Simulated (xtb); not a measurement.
**[C2BeO6]2− ([Be(CO3)2]2-): a chain of runs**

We compute a geometry optimisation (GFN1-xTB), then vibrational wavenumbers, then vibrational wavenumbers, then vibrational wavenumbers, then vibrational wavenumbers of [C2BeO6]2− ([Be(CO3)2]2-). 

The results are computed with xtb 6.7.1 later snapshot.

## 1. The structure to begin with

[C2BeO6]2−: 9 atoms, total charge -2, spin state singlet. As SMILES, `O=C1[O][Be-2]2([O]1)[O]C(=O)[O]2`. The shape comes from GFN2-xTB, which is rough for such elements, and wasn't checked as a minimum. The run starts from this shape.

Bond lengths: Be1–O2 1.656 Å, O2–C3 1.294 Å, C3–O4 1.222 Å, Be1–O5 1.654 Å, C3–O5 1.294 Å, Be1–O6 1.657 Å, O6–C7 1.294 Å, C7–O8 1.222 Å, Be1–O9 1.653 Å, C7–O9 1.294 Å. Some angles: Be1–O2–C3 83.6°, O2–Be1–O5 80.8°, O2–Be1–O6 124.9°, O2–Be1–O9 125.5°, O5–Be1–O6 125.5°, O5–Be1–O9 125.9°, O6–Be1–O9 80.7°, O2–C3–O4 124.1°, O2–C3–O5 111.9°, O4–C3–O5 124.0°.

## 2. A geometry optimisation at GFN1-xTB (run 1)

The input, struc.xyz:

```xyz
9

Be     0.00526    -0.01094    -0.00692
O      0.40650    -0.02112     1.59979
C      1.61917     0.00265     1.14894
O      2.61332     0.02270     1.85931
O      1.65320     0.00256    -0.14502
O     -1.02844     1.06961    -0.72012
C     -1.62140     0.00122    -1.14646
O     -2.62586     0.00753    -1.84198
O     -1.02174    -1.07421    -0.74752
```

The run is started by

```sh
xtb struc.xyz --chrg -2 --opt vtight --gfn 1 > run.log
```

What it wrote:

```text
* xtb version 6.7.1
   ID    Z sym.   atoms
    1    4 Be     1
    2    8 O      2, 4-6, 8, 9
    3    6 C      3, 7

           -------------------------------------------------
          |                Calculation Setup                |
           -------------------------------------------------

          program call               : xtb struc.xyz --chrg -2 --opt vtight --gfn 1
          coordinate file            : struc.xyz
          omp threads                :                     1

           -------------------------------------------------
          |                 G F N 1 - x T B                 |
           -------------------------------------------------

      * Hamiltonian:
        H0-scaling (s, p, d)           1.850000    2.250000    2.000000
        zeta-weighting                 0.000000
      * Dispersion:
        s8                             2.400000
        a1                             0.630000
        a2                             5.000000
        s9                             0.000000
      * Repulsion:
        kExp                           1.500000
        rExp                           1.000000
      * Coulomb:
        alpha                          2.000000
        third order                    atomic
        anisotropic                    false
      * Halogen bond correction:
        rad-scale                      1.300000
        damping                        0.440000

          ...................................................
          :                      SETUP                      :
          :.................................................:
          :  # basis functions                  36          :
          :  # atomic orbitals                  36          :
          :  # shells                           18          :
          :  # electrons                        48          :
          :  # halogen bonds                     0          :
          :  max. iterations                   250          :
          :  Hamiltonian                  GFN1-xTB          :
          :  restarted?                      false          :
          :  GBSA solvation                  false          :
          :  PC potential                    false          :
          :  electronic temp.          300.0000000     K    :
          :  accuracy                    1.0000000          :
          :  -> integral cutoff          0.2500000E+02      :
          :  -> integral neglect         0.1000000E-07      :
          :  -> SCF convergence          0.1000000E-05 Eh   :
          :  -> wf. convergence          0.2000000E-04 e    :
          :  Broyden damping             0.4000000          :
          :  net charge                         -2          :
          :  unpaired electrons                  0          :
          ...................................................

 iter      E             dE          RMSdq      gap      omega  full diag
   1    -33.6242895 -0.336243E+02  0.987E+00    9.35       0.0  T
   2    -33.9092812 -0.284992E+00  0.537E+00    7.13       1.0  T
   3    -33.9130587 -0.377754E-02  0.254E+00    7.64       1.0  T
[... 5 lines of this table left out ...]
   9    -33.9167862 -0.547118E-11  0.120E-06    7.43   27681.7  T

   *** convergence criteria satisfied after 9 iterations ***

         #    Occupation            Energy/Eh            Energy/eV
      -------------------------------------------------------------
         1        2.0000           -0.4177485             -11.3675
       ...           ...                  ...                  ...
        18        2.0000           -0.1154272              -3.1409
        19        2.0000           -0.1130841              -3.0772
        20        2.0000           -0.1093077              -2.9744
[... 8 lines of this table left out ...]
        29                          0.4370577              11.8929
       ...                                ...                  ...
        36                          1.1017472              29.9801
      -------------------------------------------------------------
                  HL-Gap            0.2731274 Eh            7.4322 eV
             Fermi-level            0.0483029 Eh            1.3144 eV

 SCC (total)                   0 d,  0 h,  0 min,  0.010 sec
 SCC setup                      ...        0 min,  0.000 sec (  0.919%)
 Dispersion                     ...        0 min,  0.000 sec (  0.387%)
 classical contributions        ...        0 min,  0.000 sec (  0.084%)
 integral evaluation            ...        0 min,  0.002 sec ( 21.868%)
 iterations                     ...        0 min,  0.003 sec ( 33.410%)
 molecular gradient             ...        0 min,  0.004 sec ( 41.328%)
 printout                       ...        0 min,  0.000 sec (  1.847%)

[... 3 lines left out ...]
         :: total energy             -33.743550390653 Eh    ::
[... 31 lines left out ...]
          :   energy convergence         0.1000000E-06 Eh   :
          :   grad. convergence          0.2000000E-03 Eh/α :
[... 26 lines left out ...]
 * total energy  :   -33.7435504 Eh     change       -0.6394885E-13 Eh
[... 17 lines left out ...]
 * total energy  :   -33.7479160 Eh     change       -0.4365630E-02 Eh
[... 17 lines left out ...]
 * total energy  :   -33.7485588 Eh     change       -0.6427525E-03 Eh
[... 17 lines left out ...]
 * total energy  :   -33.7487244 Eh     change       -0.1656291E-03 Eh
[... 17 lines left out ...]
 * total energy  :   -33.7487162 Eh     change        0.8249858E-05 Eh
[... 17 lines left out ...]
 * total energy  :   -33.7487512 Eh     change       -0.3509060E-04 Eh
[... 17 lines left out ...]
 * total energy  :   -33.7487521 Eh     change       -0.8830917E-06 Eh
[... 16 lines left out ...]
 * total energy  :   -33.7487528 Eh     change       -0.6365131E-06 Eh
[... 14 lines left out ...]
 * total energy  :   -33.7487528 Eh     change       -0.6156301E-07 Eh
[... 4 lines left out ...]
   *** GEOMETRY OPTIMIZATION CONVERGED AFTER 9 ITERATIONS ***
[... 2 lines left out ...]
 total energy gain   :        -0.0052024 Eh       -3.2646 kcal/mol
[... 15 lines left out ...]
 final structure:
[... 35 lines left out ...]
          |                Final Singlepoint                |
[... 19 lines left out ...]
          :  -> SCF convergence          0.1000000E-05 Eh   :
          :  -> wf. convergence          0.2000000E-04 e    :
[... 5 lines left out ...]
 iter      E             dE          RMSdq      gap      omega  full diag
   1    -33.8928137 -0.338928E+02  0.341E-06    7.04       0.0  T
   2    -33.8928137  0.710543E-14  0.139E-06    7.04   23980.6  T
   3    -33.8928137 -0.142109E-13  0.831E-07    7.04   40120.5  T

   *** convergence criteria satisfied after 3 iterations ***

         #    Occupation            Energy/Eh            Energy/eV
      -------------------------------------------------------------
         1        2.0000           -0.4193202             -11.4103
       ...           ...                  ...                  ...
        18        2.0000           -0.1225046              -3.3335
        19        2.0000           -0.1185654              -3.2263
        20        2.0000           -0.1157745              -3.1504
[... 8 lines of this table left out ...]
        29                          0.3893942              10.5960
       ...                                ...                  ...
        36                          1.0150738              27.6216
      -------------------------------------------------------------
                  HL-Gap            0.2588374 Eh            7.0433 eV
             Fermi-level            0.0340380 Eh            0.9262 eV

 SCC (total)                   0 d,  0 h,  0 min,  0.007 sec
 SCC setup                      ...        0 min,  0.000 sec (  1.239%)
 Dispersion                     ...        0 min,  0.000 sec (  0.323%)
 classical contributions        ...        0 min,  0.000 sec (  0.150%)
 integral evaluation            ...        0 min,  0.002 sec ( 29.147%)
 iterations                     ...        0 min,  0.001 sec ( 12.818%)
 molecular gradient             ...        0 min,  0.004 sec ( 54.664%)
 printout                       ...        0 min,  0.000 sec (  1.464%)

         :::::::::::::::::::::::::::::::::::::::::::::::::::::
         ::                     SUMMARY                     ::
         :::::::::::::::::::::::::::::::::::::::::::::::::::::
         :: total energy             -33.748752824292 Eh    ::
         :: gradient norm              0.000097930738 Eh/a0 ::
         :: HOMO-LUMO gap              7.043324401553 eV    ::
         ::.................................................::
         :: SCC energy               -33.892813725305 Eh    ::
         :: -> electrostatic           0.764398834837 Eh    ::
         :: repulsion energy           0.146917133682 Eh    ::
         :: dispersion energy         -0.002856232669 Eh    ::
         :: halogen bond corr.         0.000000000000 Eh    ::
         :: add. restraining           0.000000000000 Eh    ::
         :: total charge              -2.000000000000 e     ::
         :::::::::::::::::::::::::::::::::::::::::::::::::::::

           -------------------------------------------------
          |                Property Printout                |
           -------------------------------------------------

    * Orbital Energies and Occupations

         #    Occupation            Energy/Eh            Energy/eV
      -------------------------------------------------------------
         1        2.0000           -0.4193202             -11.4103
       ...           ...                  ...                  ...
        12        2.0000           -0.2287051              -6.2234
        13        2.0000           -0.2100593              -5.7160
        14        2.0000           -0.2088323              -5.6826
[... 21 lines of this table left out ...]
        36                          1.0150738              27.6216
      -------------------------------------------------------------
                  HL-Gap            0.2588374 Eh            7.0433 eV
             Fermi-level            0.0340380 Eh            0.9262 eV

  Mulliken/CM5 charges         n(s)   n(p)   n(d)
     1      0.81002  1.26966   0.262  0.928  0.000
     2     -0.68862 -0.81292   1.737  4.952  0.000
     3      0.71763  0.77188   0.912  2.370  0.000
[... 5 lines of this table left out ...]
     9     -0.68863 -0.81305   1.737  4.952  0.000

Wiberg/Mayer (AO) data.
largest (>0.10) Wiberg bond orders for each atom

 ---------------------------------------------------------------------------
     #   Z sym  total        # sym  WBO       # sym  WBO       # sym  WBO
 ---------------------------------------------------------------------------
     1   4      2.014 --     9      0.493     5      0.493     2      0.493
                             6      0.493
     2   8      1.904 --     3      1.196     1      0.493     4      0.105
     3   6      3.859 --     4      1.459     2      1.196     5      1.196
     4   8      1.695 --     3      1.459     2      0.105     5      0.105
[... 4 lines of this table left out ...]
     9   8      1.904 --     7      1.196     1      0.493     8      0.105
 ---------------------------------------------------------------------------

Topologies differ in total number of bonds
Writing topology from bond orders to xtbtopo.mol

 dipole moment from electron density (au)
     X       Y       Z
   0.0003  -0.0006  -0.0003  total (Debye):    0.002

           -------------------------------------------------
          |                Geometry Summary                 |
           -------------------------------------------------

      molecular mass/u    :      129.0300844
   center of mass at/Å    :       -0.0000078       0.0000207       0.0000143
  moments of inertia/u·Å² :        0.7503669E+02   0.5954079E+03   0.5954083E+03
rotational constants/cm⁻¹ :        0.2246585E+00   0.2831274E-01   0.2831273E-01

 * 6 selected distances

     #   Z          #   Z                                           value/Å
     2   8          3   6                                         1.3127478
     3   6          4   8                                         1.2447438
     3   6          5   8                                         1.3128431
     6   8          7   6                                         1.3127327
     7   6          8   8                                         1.2447408 (min)
     7   6          9   8                                         1.3128575 (max)

 * 1 distinct bonds (by element types)

   Z      Z             #   av. dist./Å        max./Å        min./Å
   6 C    8 O           6     1.2901109     1.3128575     1.2447408

optimized geometry written to: xtbopt.xyz

           -------------------------------------------------
          | TOTAL ENERGY              -33.748752824292 Eh   |
          | GRADIENT NORM               0.000097930738 Eh/α |
          | HOMO-LUMO GAP               7.043324401553 eV   |
           -------------------------------------------------

------------------------------------------------------------------------
------------------------------------------------------------------------
 total:
 * wall-time:     0 d,  0 h,  0 min,  0.101 sec
 *  cpu-time:     0 d,  0 h,  0 min,  0.100 sec
 * ratio c/w:     0.998 speedup
 SCF:
 * wall-time:     0 d,  0 h,  0 min,  0.010 sec
 *  cpu-time:     0 d,  0 h,  0 min,  0.010 sec
 * ratio c/w:     0.998 speedup
 ANC optimizer:
 * wall-time:     0 d,  0 h,  0 min,  0.083 sec
 *  cpu-time:     0 d,  0 h,  0 min,  0.083 sec
 * ratio c/w:     0.998 speedup
```

Standard error:

```text
normal termination of xtb
```

Run time: 0.12 s. Hardware: 1 thread of Arm Neoverse N1, shared host.

Steps, from the record of the run:

```
step  energy from the first frame kept (eV)
   0                                 0.0000
   1                                -0.1188
   2                                -0.1363
   3                                -0.1408
   4                                -0.1406
   5                                -0.1415
   6                                -0.1415
   7                                -0.1416
   8                                -0.1416
```

After the run. Bond lengths: Be1–O2 1.698 Å, O2–C3 1.313 Å, C3–O4 1.245 Å, Be1–O5 1.698 Å, C3–O5 1.313 Å, Be1–O6 1.698 Å, O6–C7 1.313 Å, C7–O8 1.245 Å, Be1–O9 1.698 Å, C7–O9 1.313 Å. Some angles: Be1–O2–C3 84.8°, O2–Be1–O5 79.2°, O2–Be1–O6 126.4°, O2–Be1–O9 126.4°, O5–Be1–O6 126.4°, O5–Be1–O9 126.4°, O6–Be1–O9 79.2°, O2–C3–O4 124.4°, O2–C3–O5 111.1°, O4–C3–O5 124.4°.

## 3. The harmonic vibrations at GFN1-xTB (run 2)

The input, xtb.inp:

```
$chrg -2
$spin 0
$end
```

The input, mol.xyz:

```xyz
9
[Be(CO3)2]2-
Be     0.00024    -0.00056    -0.00033
O      0.44166    -0.01235     1.63954
C      1.67314     0.00134     1.18502
O      2.68894     0.00295     1.90440
O      1.69325     0.01285    -0.12762
O     -1.07497     1.08200    -0.74626
C     -1.67327    -0.00103    -1.18482
O     -2.68944    -0.00172    -1.90369
O     -1.05954    -1.08348    -0.76622
```

The run is started by

```sh
xtb mol.xyz --input xtb.inp --gfn 1 --hess -P 1 > run.log 2> xtb.err
```

What it wrote (excerpt; [...] marks lines left out):

```text
* xtb version 6.7.1
[...]
          :  # basis functions                  36          :
[...]
          :  # electrons                        48          :
[...]
          :  Hamiltonian                  GFN1-xTB          :
[...]
          :  net charge                         -2          :
          :  unpaired electrons                  0          :
[...]
   *** convergence criteria satisfied after 9 iterations ***
[...]
         ::                     SUMMARY                     ::
         :::::::::::::::::::::::::::::::::::::::::::::::::::::
         :: total energy             -33.748752823625 Eh    ::
         :: gradient norm              0.000101825966 Eh/a0 ::
         :: HOMO-LUMO gap              7.043345496069 eV    ::
         ::.................................................::
         :: SCC energy               -33.892816806461 Eh    ::
         :: -> electrostatic           0.764399062111 Eh    ::
         :: repulsion energy           0.146920216151 Eh    ::
         :: dispersion energy         -0.002856233314 Eh    ::
         :: halogen bond corr.         0.000000000000 Eh    ::
         :: add. restraining           0.000000000000 Eh    ::
         :: total charge              -2.000000000000 e     ::
         :::::::::::::::::::::::::::::::::::::::::::::::::::::
[...]
        24        2.0000           -0.0953794              -2.5954 (HOMO)
        25                          0.1634587               4.4479 (LUMO)
[...]
 projected vibrational frequencies (cm⁻¹)
eigval :       -0.00    -0.00    -0.00    -0.00     0.00     0.00
eigval :       73.78    73.83   150.43   235.35   235.36   251.82
eigval :      496.77   496.78   653.37   653.37   724.96   780.49
eigval :      812.03   814.44   814.45  1096.28  1096.79  1292.69
Molecule has the following symmetry elements: 3*(C2) (S4) 2*(sigma)
It seems to be the D2d point group
eigval :     1292.72  1620.63  1652.22
 reduced masses (amu)
[...]
          | TOTAL ENERGY              -33.748752823625 Eh   |
          | TOTAL ENTHALPY            -33.705155719816 Eh   |
          | TOTAL FREE ENERGY         -33.745782253980 Eh   |
          | GRADIENT NORM               0.000101825124 Eh/α |
[...]
```

Standard error:

```text
normal termination of xtb
```

It also wrote vibspectrum:

```text
$vibrational spectrum
#  mode     symmetry     wave number   IR intensity    selection rules
#                         cm**(-1)      (km*mol⁻¹)        IR
     1                      -0.00         0.00000          -
     2                      -0.00         0.00000          -
     3                      -0.00         0.00000          -
     4                      -0.00         0.00000          -
     5                       0.00         0.00000          -
     6                       0.00         0.00000          -
     7        a             73.78         5.63797         YES
     8        a             73.83         5.63780         YES
     9        a            150.43         0.00000         NO
    10        a            235.35         5.57723         YES
    11        a            235.36         5.57979         YES
    12        a            251.82         0.00032         NO
    13        a            496.77        35.66139         YES
    14        a            496.78        35.65753         YES
    15        a            653.37        28.56451         YES
    16        a            653.37        28.55770         YES
    17        a            724.96        67.01678         YES
    18        a            780.49         0.00013         NO
    19        a            812.03       690.35545         YES
    20        a            814.44       220.01993         YES
    21        a            814.45       220.02301         YES
    22        a           1096.28         0.00067         NO
    23        a           1096.79        34.33142         YES
    24        a           1292.69       905.28685         YES
    25        a           1292.72       905.28785         YES
    26        a           1620.63      1942.37200         YES
    27        a           1652.22         0.00067         NO
$end
```

It took 0.49 s on 1 thread of Arm Neoverse N1, shared host.

[end of part 1 of 2]
